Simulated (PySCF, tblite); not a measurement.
# C4H9B2BrO: geometry, infrared bands and NMR shifts

Wanted: the infrared bands and NMR shifts of C4H9B2BrO (`BrBB1CCCCO1`), by calculation.

Programs: tblite 0.8.0 and PySCF 2.14.0, with density-fitted response routines of our own. Each step states its level of theory. These are calculated values for one molecule in the gas phase, unless marked as measured. Atoms count from 0, in the outputs and in this text.

## 1. Starting geometry

17 atoms, charge 0, multiplicity 1; geometry from: force field or distance geometry start.

Bonds of the start (Å): Br0–B1 2.00, B1–B2 1.64, B2–C3 1.59, C3–C4 1.55, C4–C5 1.54, C5–C6 1.55, C6–O7 1.41, O7–B2 1.48, B1–H8 1.19, C3–H9 1.12, C3–H10 1.10, C4–H11 1.12, C4–H12 1.11, C5–H13 1.11, C5–H14 1.11, C6–H15 1.13, C6–H16 1.11.

## 2. Relaxing the molecule with GFN2-xTB

What the job is given:

```
{"job": {"kind": "relax", "xc": "GFN2-xTB", "basis": "xTB"}, "charge": 0, "multiplicity": 1}
Br     3.611900     1.564300     0.629400
B      2.575000    -0.008200    -0.054100
B      1.068600     0.184400    -0.681900
C      0.115600    -1.061000    -0.961200
C     -0.995300    -1.072800     0.116300
C     -1.638500     0.321700     0.270400
C     -0.547300     1.397800     0.522500
O      0.372300     1.488200    -0.548800
H      3.055400    -1.096500     0.034600
H      0.688300    -2.018500    -0.909600
H     -0.339000    -0.965500    -1.963300
H     -1.780900    -1.808200    -0.177500
H     -0.575000    -1.394000     1.095300
H     -2.339900     0.303600     1.124400
H     -2.203500     0.590800    -0.645600
H     -0.023600     1.204500     1.503400
H     -1.051200     2.381500     0.635700
```

Run with:

```
> OMP_NUM_THREADS=1 python probes_run.py task.json out
```

The driver reads the jobs from task.json and runs them one after another.

The program printed:

```text
step      E/eV     max force
  0    -647.20541    2.294
  1    -647.46041    1.490
  2    -647.62914    1.607
  3    -647.68410    0.903
  4    -647.76016    0.912
  5    -647.80526    1.068
  6    -647.85975    0.801
  7    -647.90144    0.651
  8    -647.93487    0.499
  9    -647.96189    0.547
 10    -647.99388    0.555
 11    -648.02157    0.542
 12    -648.05676    0.623
 13    -648.09333    0.740
 14    -648.13094    0.761
 15    -648.17265    0.601
 16    -648.21910    0.589
 17    -648.25783    0.567
 18    -648.28382    0.356
 19    -648.30226    0.297
 20    -648.30844    0.562
 21    -648.32903    0.418
 22    -648.34216    0.246
 23    -648.36239    0.201
 24    -648.36802    0.198
 25    -648.37652    0.203
 26    -648.38396    0.190
 27    -648.39253    0.208
 28    -648.39968    0.214
 29    -648.40804    0.230
 30    -648.41538    0.168
 31    -648.42022    0.143
 32    -648.42277    0.145
 33    -648.42485    0.125
 34    -648.42676    0.105
 35    -648.42844    0.096
 36    -648.42988    0.101
 37    -648.43159    0.113
 38    -648.43393    0.117
 39    -648.43667    0.114
 40    -648.43919    0.120
 41    -648.44153    0.128
 42    -648.44440    0.120
 43    -648.44817    0.168
 44    -648.45253    0.182
 45    -648.45672    0.144
 46    -648.46043    0.133
 47    -648.46398    0.126
 48    -648.46760    0.133
 49    -648.47116    0.151
 50    -648.47431    0.134
 51    -648.47795    0.130
 52    -648.48164    0.156
 53    -648.48464    0.128
 54    -648.48732    0.130
 55    -648.48951    0.125
 56    -648.49144    0.112
 57    -648.49370    0.103
 58    -648.49643    0.107
 59    -648.50009    0.180
 60    -648.50330    0.175
 61    -648.50624    0.113
 62    -648.50822    0.096
 63    -648.51006    0.093
 64    -648.51154    0.100
 65    -648.51307    0.092
 66    -648.51467    0.086
 67    -648.51647    0.092
 68    -648.51820    0.098
 69    -648.51972    0.088
 70    -648.52122    0.097
 71    -648.52299    0.105
 72    -648.52510    0.109
 73    -648.52706    0.109
 74    -648.52863    0.102
 75    -648.52984    0.082
 76    -648.53091    0.088
 77    -648.53205    0.077
 78    -648.53324    0.072
 79    -648.53392    0.064
 80    -648.53446    0.058
 81    -648.53494    0.051
 82    -648.53553    0.053
 83    -648.53627    0.070
 84    -648.53727    0.102
 85    -648.53863    0.109
 86    -648.54036    0.088
 87    -648.54247    0.140
 88    -648.54265    0.272
 89    -648.54657    0.124
 90    -648.54842    0.113
 91    -648.55227    0.107
 92    -648.55452    0.144
 93    -648.55826    0.160
 94    -648.56109    0.200
 95    -648.56303    0.181
 96    -648.56340    0.160
 97    -648.56591    0.092
 98    -648.56705    0.128
 99    -648.56876    0.159
100    -648.57088    0.142
101    -648.57404    0.127
102    -648.57679    0.144
103    -648.57759    0.264
104    -648.58080    0.157
105    -648.58332    0.136
106    -648.58832    0.136
107    -648.59378    0.167
108    -648.59695    0.145
109    -648.59699    0.334
110    -648.60349    0.115
111    -648.60651    0.096
112    -648.60887    0.359
113    -648.61310    0.097
114    -648.61500    0.093
115    -648.61732    0.260
116    -648.61992    0.081
117    -648.62137    0.077
118    -648.62412    0.085
119    -648.62491    0.073
120    -648.62589    0.057
121    -648.62663    0.064
122    -648.62702    0.046
123    -648.62723    0.033
124    -648.62743    0.030
125    -648.62767    0.043
126    -648.62787    0.043
127    -648.62801    0.045
128    -648.62813    0.030
129    -648.62830    0.033
130    -648.62853    0.035
131    -648.62875    0.034
132    -648.62897    0.035
133    -648.62920    0.033
134    -648.62947    0.035
135    -648.62975    0.037
136    -648.62998    0.035
137    -648.63015    0.027
138    -648.63026    0.017
139    -648.63032    0.016
140    -648.63035    0.015
141    -648.63037    0.009
```

Step by step: (not every step is listed)

```csv
step,energy from step 0 (eV),largest force (eV/Å)
0,0.0000,2.2939
1,-0.2550,1.4898
2,-0.4237,1.6071
3,-0.4787,0.9028
4,-0.5548,0.9117
5,-0.5998,1.0685
6,-0.6543,0.8009
7,-0.6960,0.6505
8,-0.7295,0.4986
20,-1.1030,0.5620
32,-1.2174,0.1453
44,-1.2471,0.1816
56,-1.2860,0.1120
68,-1.3128,0.0984
80,-1.3290,0.0578
92,-1.3491,0.1444
104,-1.3754,0.1573
116,-1.4145,0.0814
128,-1.4227,0.0301
136,-1.4246,0.0347
137,-1.4247,0.0271
138,-1.4248,0.0174
139,-1.4249,0.0158
140,-1.4249,0.0149
141,-1.4250,0.0093
```

Close pairs (by a distance rule), those that changed most:

```csv
bond,before (Å),after (Å),change (Å)
B2–O7,1.484,1.334,-0.150
Br0–B1,2.004,1.871,-0.133
C6–H15,1.129,1.097,-0.031
C5–C6,1.553,1.525,-0.029
B1–B2,1.643,1.669,+0.026
B2–C3,1.593,1.618,+0.025
C3–H9,1.117,1.092,-0.025
C4–H11,1.115,1.092,-0.023
```

The next job starts from the end point, and lists it.

## 3. Infrared spectrum with GFN2-xTB

What the job is given:

```
{"job": {"kind": "ir", "xc": "GFN2-xTB", "basis": "xTB"}, "charge": 0, "multiplicity": 1}
Br     3.465710     0.680664    -1.954168
B      2.807815     0.129131    -0.292109
B      1.168400     0.161593     0.020971
C      0.260622    -1.021571    -0.605913
C     -1.160845    -1.006022    -0.037361
C     -1.655280     0.436242     0.047090
C     -0.782957     1.224759     1.017542
O      0.599945     1.140720     0.726667
H      3.623116    -0.324420     0.426562
H      0.710808    -2.005239    -0.455559
H      0.211308    -0.876195    -1.690126
H     -1.833077    -1.597682    -0.663110
H     -1.164530    -1.445642     0.963214
H     -2.690099     0.477134     0.389949
H     -1.601145     0.896053    -0.942351
H     -0.924681     0.853256     2.040129
H     -1.042108     2.289248     0.998663
```

The program printed:

```text
mode    cm-1     km/mol
  1      42.2      2.04
  2      53.1      1.81
  3     123.2      0.06
  4     166.1      6.09
  5     207.8      3.66
  6     295.2      0.06
  7     361.8      4.93
  8     418.1      3.75
  9     480.6      6.75
 10     567.7      9.18
 11     632.9     65.22
 12     653.6     27.92
 13     738.5      2.87
 14     790.2     22.68
 15     879.7      2.43
 16     904.2      5.01
 17     922.8      1.56
 18     938.4     20.84
 19     994.0      7.26
 20    1031.8     21.22
 21    1059.8     25.85
 22    1075.1     53.59
 23    1121.3      2.02
 24    1149.2      8.00
 25    1162.6      5.59
 26    1230.5      2.14
 27    1243.6      9.31
 28    1280.4    111.76
 29    1298.8     15.41
 30    1332.9     14.41
 31    1346.1      5.85
 32    1353.6     46.89
 33    1470.8      0.99
 34    1474.6      1.77
 35    1479.0      1.80
 36    1499.1      0.08
 37    2586.2     92.33
 38    2906.9     31.13
 39    2936.2     39.09
 40    2939.2     23.25
 41    2960.0     50.24
 42    2971.8     15.11
 43    2978.0     55.34
 44    2983.8     93.61
 45    2992.8     57.44
```

Which atoms move in the most intense modes:

```csv
cm⁻¹,km/mol,atoms
633,65.2,"H8 40 %, B1 34 %"
1075,53.6,"H8 27 %, C6 16 %, B1 13 %"
1280,111.8,"B2 28 %, O7 17 %, C6 12 %"
2586,92.3,H8 92 %
2960,50.2,"H11 55 %, H12 24 %"
2978,55.3,"H9 51 %, H14 23 %"
2984,93.6,"H14 43 %, H12 30 %, H9 12 %"
2993,57.4,"H13 81 %, H14 11 %"
```

## 4. Shielding tensors: PBE0/pcSseg-1

Settings changed since step 3:

```diff
@@ -1,2 +1,2 @@
-{"job": {"kind": "ir", "xc": "GFN2-xTB", "basis": "xTB"}, "charge": 0, "multiplicity": 1}
+{"job": {"kind": "nmr", "xc": "PBE0", "basis": "pcSseg-1"}, "charge": 0, "multiplicity": 1}
 Br     3.465710     0.680664    -1.954168
```

With the program's defaults for keys left out, this is: GIAO PBE0/pcSseg-1 NMR shielding, non-relativistic, gas phase.

The program printed:

```text
coarse grid: 65840 points
cycle   1  E = -2855.9525957744  dE = -2.036e-01  |g| = 9.125e-01  |ddm| = 3.743e+00
cycle   2  E = -2855.8739294410  dE =  7.867e-02  |g| = 9.714e-01  |ddm| = 1.185e+00
cycle   3  E = -2856.0243140751  dE = -1.504e-01  |g| = 2.802e-01  |ddm| = 9.079e-01
cycle   4  E = -2856.0371007289  dE = -1.279e-02  |g| = 6.363e-02  |ddm| = 1.940e-01
cycle   5  E = -2856.0378283477  dE = -7.276e-04  |g| = 1.583e-02  |ddm| = 6.347e-02
cycle   6  E = -2856.0378887373  dE = -6.039e-05  |g| = 2.384e-03  |ddm| = 1.662e-02
cycle   7  E = -2856.0378898059  dE = -1.069e-06  |g| = 7.797e-04  |ddm| = 2.766e-03
final grid: 139880 points
cycle   8  E = -2856.0379571252  dE = -2.332e-09  |g| = 8.564e-04  |ddm| = 2.446e-03
cycle   9  E = -2856.0379570288  dE =  9.639e-08  |g| = 1.028e-03  |ddm| = 1.857e-03
cycle  10  E = -2856.0379573298  dE = -3.010e-07  |g| = 1.082e-04  |ddm| = 1.112e-03
cycle  11  E = -2856.0379573314  dE = -1.643e-09  |g| = 9.742e-06  |ddm| = 1.021e-04
cycle  12  E = -2856.0379573315  dE = -3.547e-11  |g| = 5.455e-06  |ddm| = 1.458e-05
converged SCF energy = -2856.0379573315

GIAO shielding tensors (ppm)
atom      isotropic    diamagn.    paramagn.     s11        s22        s33       span
  0 Br    1959.344    3123.874   -1164.530   1144.018   1681.431   3052.585   1908.567
  1 B        7.397     191.254    -183.858    -91.141    -15.406    128.737    219.879
  2 B       46.191     191.772    -145.581     -7.867     40.444    105.997    113.865
  3 C      166.717     254.892     -88.176    142.022    171.583    186.546     44.524
  4 C      163.826     247.166     -83.341    154.991    166.399    170.087     15.097
  5 C      155.589     250.339     -94.750    149.880    154.267    162.621     12.741
  6 C      117.431     242.603    -125.172     98.005    104.024    150.264     52.258
  7 O      130.424     390.304    -259.881    -77.979     94.974    374.277    452.256
  8 H       22.842      27.628      -4.785     17.266     24.703     26.559      9.293
  9 H       30.608      31.689      -1.082     25.749     30.285     35.789     10.041
 10 H       30.828      32.262      -1.435     26.449     29.768     36.266      9.818
 11 H       29.838      30.305      -0.467     24.848     28.039     36.627     11.779
 12 H       30.369      31.187      -0.818     26.404     28.398     36.304      9.900
 13 H       30.076      29.773       0.303     25.921     27.604     36.702     10.781
 14 H       30.054      31.454      -1.399     26.987     28.165     35.010      8.023
 15 H       27.431      28.890      -1.459     23.275     26.550     32.470      9.195
 16 H       27.178      28.050      -0.872     23.033     26.763     31.738      8.705
```

Wall time 72 s (1 thread of Arm Neoverse N1, shared host); peak memory 1 GiB.

Shifts follow as δ = σ(reference) − σ, with reference shieldings (ppm) from runs at the same level and on the same kind of geometry: ¹H TMS 31.72, ¹³C TMS 186.9, ¹⁷O H2O 336.1, ¹¹B BF3·OEt2 100.1, ⁷⁹Br HBr 2622. The references are single molecules in the gas phase, so shifts against H2O, NH3, PH3, H3PO4 or CFCl3 are not on the usual liquid scales and can be off by tens of ppm. Atoms listed in one row are averaged.

```csv
atoms,environment,σ (ppm),δ (ppm),δ scaled to CDCl3
C6,sp3 CH2 bonded to O,117.4,69.5,65.9
C5,sp3 CH2 in a ring,155.6,31.3,28.7
C4,sp3 CH2 in a ring,163.8,23.1,20.6
C3,sp3 CH2 bonded to B,166.7,20.2,17.8
H8,"hydrogen on a boron bonded to B, Br",22.84,8.87,–
"H15, H16",hydrogen on an sp3 CH2 bonded to O,27.30,4.41,4.26
"H13, H14",hydrogen on an sp3 CH2 in a ring,30.06,1.65,1.66
"H11, H12",hydrogen on an sp3 CH2 in a ring,30.10,1.61,1.63
"H9, H10",hydrogen on an sp3 CH2 bonded to B,30.72,1.00,1.05
Br0,bromine bonded to B,1959,663,–
B1,"boron bonded to B, Br, H",7.4,92.7,–
B2,"boron bonded to C, B, O, in a 6-membered ring",46.2,53.9,–
O7,"oxygen bonded to C, B, in a 6-membered ring",130.4,205.7,–
```

The scaled column applies a straight-line fit of computed shieldings to shifts measured in CDCl3, with any fitted terms for Cl, Br or S neighbours (root-mean-square error 0.16 ppm for H, 1.9 ppm for C).

Charges from the same density, by scheme (e):

```csv
atoms,Mulliken,IAO,Hirshfeld,ESP fit
Br0,-0.21,0.02,-0.04,-0.09
B1,0.09,-0.09,0.07,-0.02
B2,0.46,0.25,0.14,0.39
C3,-0.49,-0.42,-0.15,-0.16
C4,-0.22,-0.25,-0.07,-0.01
C5,-0.29,-0.28,-0.07,-0.06
C6,0.09,-0.05,0.02,0.00
O7,-0.48,-0.35,-0.16,-0.38
```

Mayer bond orders: Br0–B1 1.21, B1–B2 0.99, B2–C3 0.91, C3–C4 1.04, C4–C5 1.02, C5–C6 1.05, C6–O7 0.85, O7–B2 1.27.

Ring of atoms B2, C3, C4, C5, C6, O7: NICS(0) 0.1, NICS(1) -1.4, NICS(1)zz 2.2 ppm (means of both faces).

## 5. Outcome

| quantity | value |
| --- | --- |
| strongest single infrared mode (GFN2-xTB) | 1280 cm⁻¹, 112 km/mol |
| zero-point energy (GFN2-xTB) | 83.0 kcal/mol |
| ¹³C shifts against TMS (PBE0/pcSseg-1) | 69.5, 31.3, 23.1, 20.2 ppm |
| ¹H shifts against TMS (PBE0/pcSseg-1, means over atoms taken as alike) | 8.87, 4.41, 1.65, 1.61, 1.00 ppm |
| ⁷⁹Br shifts against HBr (PBE0/pcSseg-1) | 663 ppm |
| ¹¹B shifts against BF3·OEt2 (PBE0/pcSseg-1) | 92.7, 53.9 ppm |
| ¹⁷O shifts against H2O (PBE0/pcSseg-1) | 205.7 ppm |

Relaxing lowered the energy by 1.425 eV in 141 steps; the close pair that moved most is B2–O7, from 1.484 to 1.334 Å. No mode is imaginary among the 45: a minimum at this level. The strongest single mode, at 1280 cm⁻¹, is spread over several atoms, B2, O7, C6 among them. Unscaled tight-binding wavenumbers are off by several per cent, some by more. Its intensities can rank the bands wrongly. C6 (sp3 CH2 bonded to O) lies farthest downfield among carbon, at 69.5 ppm; pulled downfield by the heteroatom. At PBE0/pcSseg-1: The widest tensor belongs to Br0: span 1909 ppm, with a paramagnetic part of -1165 ppm. Spin-orbit coupling is left out, which matters for shieldings and couplings at and beside the heavy atoms.
